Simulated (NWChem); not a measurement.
```csv
,SMILES,formula,geometry optimised at
A,O=[C](O)[GeH2][Cl],CH3ClGeO2,PBE0/def2-SVP
B,FC=C=C(Cl)C,C4H4ClF,PBE-D3(BJ)/def2-SVP
C,CC=C(F)F,C3H4F2,PBE-D3(BJ)/def2-SVP
D,[Al]([Br])([OH])[OH],AlH2O2Br,B3LYP/6-31G* (spherical d)
```

Problem. Rank by dipole moment, lowest first, as NWChem gives it at B3LYP/6-31G*. Flexible species stand in one conformer each, which need not be the lowest.

Solution. D (0.83 D), A (1.11 D), C (1.36 D), B (2.00 D)
